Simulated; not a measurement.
# CaZrN2: the cost of one run

Computed with an electronic-structure code (DFT PBE, scalar-relativistic, plane waves, PAW, unless a step's input says otherwise).

## Step 1: The starting structure

Symmetry: P6/mmm, No. 191, hexagonal system. Conventional cell: a = 3.628 Å, b = 3.628 Å, c = 6.420 Å, α = 90.00°, β = 90.00°, γ = 120.00°. Ca (site symmetry 6/mmm) has 6 N at 2.09 Å as nearest neighbours. Around Zr (site symmetry 6/mmm) lie 2 Ca at 3.21 Å and 6 Zr at 3.63 Å. Around N (site symmetry -6m2) lie 3 Ca at 2.09 Å and 3 N at 2.09 Å.

Structure file:

```cif
data_structure
_symmetry_space_group_name_H-M 'P 1'
_symmetry_Int_Tables_number 1
_cell_length_a 3.6285
_cell_length_b 3.6285
_cell_length_c 6.4196
_cell_angle_alpha 90.000
_cell_angle_beta 90.000
_cell_angle_gamma 120.000
_cell_volume 73.20
loop_
_atom_site_label
_atom_site_type_symbol
_atom_site_fract_x
_atom_site_fract_y
_atom_site_fract_z
_atom_site_occupancy
Ca1 Ca 0.00000 0.00000 0.00000 1
Zr1 Zr 0.00000 0.00000 0.50000 1
N1 N 0.33333 0.66667 0.00000 1
N2 N 0.66667 0.33333 0.00000 1
```

Recipe of the guess: random cell by space group and Wyckoff sites (P6/mmm, No. 191). Lengths come from tabulated atomic sizes and are only a guess.

## Step 2: A first look at the guess

input.yaml

```yaml
crystal:
  lattice:
    - [3.62847739, 0.0, 0.0]
    - [-1.81423869, 3.1423536, 0.0]
    - [0.0, 0.0, 6.41955975]
  atoms:
    - { symbol: Ca, position: [0.0, 0.0, 0.0] }
    - { symbol: Zr, position: [0.0, 0.0, 0.5] }
    - { symbol: "N", position: [0.33333333, 0.66666667, 0.0] }
    - { symbol: "N", position: [0.66666667, 0.33333333, 0.0] }
basis:
  ecutwfc: 420
kpoints:
  mp_grid: { grid: [6, 6, 4] }
hamiltonian:
  xc: pbe
scf:
  occupations: { method: gaussian, width: 0.1 }
  lower_state_search: "off"
output:
  forces: true
  stress: true
  eigenvalues: true
```

Command:

```console
$ dft run input.yaml --threads 1 --pin off --max-ram 2560MiB --backend cpu --events-out ev --progress --plain --runs-dir out
```

Q: Estimate wall time and peak memory on 1 thread of Intel Xeon Platinum 8488C (Sapphire Rapids), shared host.

About 1.5 s, with a peak of 0.4 GiB.
